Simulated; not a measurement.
# RbTi: stress in a strained cell, part 2 of 2

Aim: deform RbTi (xy engineering shear strain of +1 %) and compute stress, forces and field gradients with LAPW, PAW and all-electron datasets made for the crystal.

DFT PBEsol; a cell built from a prototype (CsCl type), not taken from measurement. «Crystal datasets» are all-electron PAW datasets made for this crystal. The steps go on from the part before.

**5. Datasets made for this crystal**

input.yaml

```yaml
crystal:
  lattice:
    - [4.0063785807, 0.0200318929, 0.0]
    - [0.0200318929, 4.0063785807, 0.0]
    - [0.0, 0.0, 4.0063785807]
  atoms:
    - { symbol: Rb, position: [0.0, 0.0, 0.0] }
    - { symbol: Ti, position: [0.5, 0.5, 0.5] }
kpoints:
  mp_grid: { grid: [10, 10, 10] }
scf:
  occupations: { method: fermi_dirac, width: 0.03 }
hamiltonian:
  xc: pbesol
  pseudopotentials: { kind: all_electron, datasets: crystal }
output:
  forces: true
  stress: true
  eigenvalues: true
  efg: { contact_densities: true }
```

Command:

```sh
> dft run input.yaml --threads 1 --pin off --max-ram 2048MiB --backend cpu --events-out ev --progress --plain --runs-dir out
```

Standard output:

```text
hamiltonian.pseudopotentials.datasets: crystal makes datasets for this crystal and solves the spheres of its atoms anew in each pass: cutoff 220.0 eV, the density's 880.0 eV; for an error of 0.50 meV an atom under PBE, 1.0 meV for the cell; an energy difference from a run of another recipe may be off by several times the error for the cell, under r2SCAN by more, where some 0.1 meV an atom stays at smaller errors; Ti in spheres of 1.376 Å, 12 of its electrons in bands; Rb in spheres of 1.376 Å, 9 of its electrons in bands
band count auto-derived: 16 (N_el = 21.0; filled up to band 11; 15 by the electrons, moments and atoms)
Rb: output.efg is read without spin–orbit coupling, which moves field gradients at and beside such atoms by some per cent and up to a factor of two; PAW files take it under magnetization.noncollinear and magnetization.spin_orbit
Engine: dft
Pseudopotentials: kind: all_electron
Pseudopotential: Rb, paw, valence charge 9, recommended cutoff 220 eV (normal), Koelling and Harmon's equation, gaussian nucleus
Pseudopotential: Ti, paw, valence charge 12, recommended cutoff 220 eV (normal), Koelling and Harmon's equation, gaussian nucleus
Functional definition: PBEsol
  exchange = pbesol_x
  correlation = pbesol_c
Crystal: 2 atoms, lattice volume = 64.305 Å³
Basis set: ecut = 220 eV, 461 PW (Γ), exchange–correlation on 40×40×40 points (8 copies of the dense FFT grid, shifted against one another)
Bands: 16, of which v1, the nominal top of the filled ones, is band 11 counted from 1 (10 counted from 0)
Symmetry: 8 space group operations
Space group: Cmmm (ITA 65), of the structure as read, at distance tolerance 4.0e-5 Å
k-points: 186 of 1000
Non-local potential: Rb, projectors of the file, l = 0: 2, l = 1: 2, l = 2: 2
Non-local potential: Ti, projectors of the file, l = 0: 2, l = 1: 2, l = 2: 2
PAW form: soft (Blöchl's): semilocal exchange-correlation on the pseudo side does not see the compensation charge
PAW one-centre angular grid: Rb, 110 points (default); XC on its mesh's 1897 points in the sphere
PAW one-centre angular grid: Ti, 590 points (default); XC on its mesh's 1951 points in the sphere
Initial density: superposition of atomic densities (neutral atoms: chi_scale 0, normalization atom)
Initial wavefunctions: pseudopotential atomic-orbital guess
Functional: x = pbesol(κ = 0.804, μ = 0.12345679012345678), c = pbesol(β = 0.046)
iter 1 solved again at ethr=1.72e-3 eV; its pass at ethr=1.00e-1 eV (dr2=3.61e-1 eV) is discarded
SCF iter   1: F=—  HF=-104276.070438 eV  |F-HF|=—  |Δ(HF+E_count)|=         —  Δρ=2.29e-2  dr2=3.60e-1  ethr=1.72e-3  ⟨swp⟩=4.1  Hψ=16200  notcnv=1
preconditioner: auto → Kerker (q_TF=auto, 2.264 Å⁻¹)  [metal: Δε(μ)=0.007 eV  Ē_g=7.458 eV  σ=0.030 eV  W_gap=0.06  n_scr=18 (ndim 8)  ℏωp=15.4 eV  f_vac=0.000  D(μ)=2.74/eV (n_scr^D=26)]
SCF iter   2: F=—  HF=-104276.034516 eV  |F-HF|=—  |Δ(HF+E_count)|=   3.59e-2  Δρ=1.37e-2  dr2=1.50e-1  ethr=1.71e-3  ⟨swp⟩=2.0  Hψ=5958  notcnv=0
SCF iter   3: F=—  HF=-104276.000314 eV  |F-HF|=—  |Δ(HF+E_count)|=   3.42e-2  Δρ=5.02e-3  dr2=2.77e-2  ethr=7.15e-4  ⟨swp⟩=3.2  Hψ=8812  notcnv=0  defer=20
SCF iter   4: F=—  HF=-104275.999169 eV  |F-HF|=—  |Δ(HF+E_count)|=   1.14e-3  Δρ=5.73e-3  dr2=2.50e-2  ethr=1.32e-4  ⟨swp⟩=4.1  Hψ=7967  notcnv=0  defer=6
iter 5 solved again at ethr=7.89e-6 eV; its pass at ethr=1.19e-4 eV (dr2=1.66e-3 eV) is discarded
SCF iter   5: F=—  HF=-104275.996645 eV  |F-HF|=—  |Δ(HF+E_count)|=   2.52e-3  Δρ=1.29e-3  dr2=1.42e-3  ethr=7.89e-6  ⟨swp⟩=2.6  Hψ=13127  notcnv=0
eigensolver tolerance schedule: the retry pair's looser diagonalisation over-reported the residual by 0.17 of it (diagonalisation noise at 0.18 of the residual, at the tolerance the schedule requests for it); recorded, not acted on — ethr = c·dr2/N_el stays at c = 1.0e-1
SCF iter   6: F=—  HF=-104275.996521 eV  |F-HF|=—  |Δ(HF+E_count)|=   1.24e-4  Δρ=3.43e-4  dr2=1.27e-4  ethr=6.75e-6  ⟨swp⟩=3.1  Hψ=5843  notcnv=0
SCF iter   7: F=—  HF=-104275.996566 eV  |F-HF|=—  |Δ(HF+E_count)|=   4.52e-5  Δρ=3.51e-4  dr2=1.33e-4  ethr=6.05e-7  ⟨swp⟩=3.8  Hψ=6016  notcnv=0
SCF iter   8: F=—  HF=-104275.996548 eV  |F-HF|=—  |Δ(HF+E_count)|=   1.85e-5  Δρ=4.58e-5  dr2=1.14e-6  ethr=6.05e-7  ⟨swp⟩=3.0  Hψ=5477  notcnv=0
SCF iter   9: F=—  HF=-104275.996548 eV  |F-HF|=—  |Δ(HF+E_count)|=   7.40e-7  Δρ=5.50e-5  dr2=2.34e-6  ethr=5.42e-9  ⟨swp⟩=4.5  Hψ=6987  notcnv=0
SCF iter  10: F=—  HF=-104275.996548 eV  |F-HF|=—  |Δ(HF+E_count)|=   2.26e-7  Δρ=1.31e-5  dr2=1.32e-7  ethr=5.42e-9  ⟨swp⟩=3.1  Hψ=5480  notcnv=0
SCF iter  11: F=—  HF=-104275.996548 eV  |F-HF|=—  |Δ(HF+E_count)|=   1.98e-9  Δρ=8.17e-6  dr2=7.67e-8  ethr=6.27e-10  ⟨swp⟩=4.0  Hψ=6200  notcnv=0
SCF iter  12: F=-104275.996548 eV  HF=-104275.996548 eV  |F-HF|=1.84e-8  |Δ(HF+E_count)|=   7.06e-9  Δρ=4.38e-6  dr2=2.25e-8  ethr=3.65e-10  ⟨swp⟩=2.0  Hψ=5129  notcnv=0
SCF 1 converged in 12 iterations: F = -104275.996550 eV  dr2 = 2.25e-8
  Residual-converged pass: ⟨swp⟩=4.2  Hψ=6608  notcnv=0  max |occ|·‖R‖ = 5.2e-6 eV (tolerance 5.3e-6 eV)  dr2=2.02e-8  dr2_onsite=3.62e-9  max |Δocc| = 2.2e-9
SCF converged after 12 iterations
Free energy (F): -104275.996550 eV
Harris-Foulkes:  -104275.996550 eV  (|F-HF|=1.84e-8)
Internal energy: -104275.988363 eV  (E = F + TS)
E sigma→0 (E₀):  -104275.992457 eV
Entropy (-TS):   -0.008187 eV (-4.094 meV/atom)
Past the cutoff: the bands carry plane waves up to 1.75 times it, of which those up to 1.5 times it add -0.000242 eV an atom, each by itself; the spheres take 0.000259 eV an atom off the energy for waves past 1.75 times it
By the cutoff:   a pressure is off by up to 0.006 GPa (1.2 times the spheres' own share and the shells' term, over an atom's volume, and 0.004 GPa: a bound that held against runs at twice the plane waves)
Past the cutoffs: a stress includes 0.0013 GPa for waves and charges beyond them, in addition to the slope of what the spheres take
In the spheres:  the bands' charges fall short by 2.0e-6 e at most (sound up to 1e-3)
Fermi energy:    8.022109 eV
--- Per-component energies (eV) ---
  The terms above E_closure are by the made datasets' own strengths, without shells solved beside the bands.
--- Forces (eV/Å), atoms counted from 1 ---
  atom   1  Rb     0.00000000     0.00000000     0.00000000
  atom   2  Ti     0.00000000     0.00000000     0.00000000
  max |Σ_I F_I| component: 1.58e-30 eV/Å
--- Stress (GPa, compression-positive) ---
        0.036191      -0.220416       0.000000
       -0.220416       0.036191       0.000000
        0.000000       0.000000       0.038635
  P = ⅓ Tr σ = 0.0370 GPa (0.370 kbar)
--- PAW observables at the nuclei: V_zz in 10²¹ V/m², potentials from the cell's mean, atoms counted from 1 ---
  atom   1  Rb V_zz =    -0.279873   η = 0.9791   by run symmetry: allowed
            electrostatic potential = -5304.085713 V   contact ρ = 361437.047665 e/Å³
  atom   2  Ti V_zz =    -0.059611   η = 0.9656   by run symmetry: allowed
            electrostatic potential = -2522.692107 V   contact ρ = 56689.808264 e/Å³
--- Band table (eV; the first three rows and the last of 186) ---
  k-point 0: bands = ["-49.3838", "-25.7386", "-25.7378", "-25.7369", "-19.2064", "-3.2323", "-3.2252", "-3.2181", "4.3810", "7.2338", "7.2343", "8.6394", "8.6502", "8.6612", "12.3035"]
  k-point 1: bands = ["-49.3838", "-25.7389", "-25.7385", "-25.7368", "-19.2031", "-3.2864", "-3.2284", "-3.2141", "4.5285", "7.2734", "7.2976", "8.6257", "8.6445", "8.6602", "12.1200"]
  k-point 2: bands = ["-49.3837", "-25.7419", "-25.7383", "-25.7366", "-19.1946", "-3.4402", "-3.2182", "-3.2035", "4.9448", "7.3809", "7.4545", "8.5914", "8.6025", "8.6868", "11.4459"]
  k-point 185: bands = ["-49.3824", "-25.7475", "-25.7468", "-25.7461", "-19.1147", "-3.6102", "-3.6082", "-3.6059", "8.1814", "8.1923", "8.2030", "8.7150", "8.7426", "8.7708", "9.0819"]
```

It took 48 s on 1 thread of Intel Xeon at 2.50GHz (Skylake/Cascade Lake), shared host; peak memory 0.72 GiB.

This run gives: pressure 0.04 GPa; no gap; Vzz Rb1 -0.28 (η = 0.98), Ti2 -0.06 (η = 0.97) (10²¹ V/m²).

**6. Stress and forces compared**

Stress (GPa, compression positive):

| method | xx | yy | zz | yz | xz | xy |
| --- | --- | --- | --- | --- | --- | --- |
| LAPW | 0.04 | 0.04 | 0.04 | 0.00 | 0.00 | -0.22 |
| PAW | 0.04 | 0.04 | 0.04 | 0.00 | 0.00 | -0.22 |
| crystal datasets | 0.04 | 0.04 | 0.04 | 0.00 | 0.00 | -0.22 |

| method | pressure (GPa) | Vzz Rb1 (10²¹ V/m²) | Vzz Ti2 (10²¹ V/m²) | SCF cycles, all passes | time |
| --- | --- | --- | --- | --- | --- |
| LAPW | 0.04 | – | – | 11 | 69 s |
| PAW | 0.04 | -0.28 | -0.06 | 7 | 27 s |
| crystal datasets | 0.04 | -0.28 | -0.06 | 12 | 48 s |

**7. Summary of results**

What follows sums up all 2 parts.

| quantity | value |
| --- | --- |
| pressure | LAPW 0.04, PAW 0.04, crystal datasets 0.04 GPa |
| largest shear or deviatoric stress (LAPW) | 0.22 GPa |

The largest part of the stress beyond the pressure is 0.22 GPa in size, in the xy component; the atoms are carried along and not relaxed. No run of the undeformed cell stands beside it, so the pressure holds what the given cell had before the change. PAW: stress within 0.01 GPa of LAPW. Crystal datasets: stress within 0.01 GPa of LAPW.
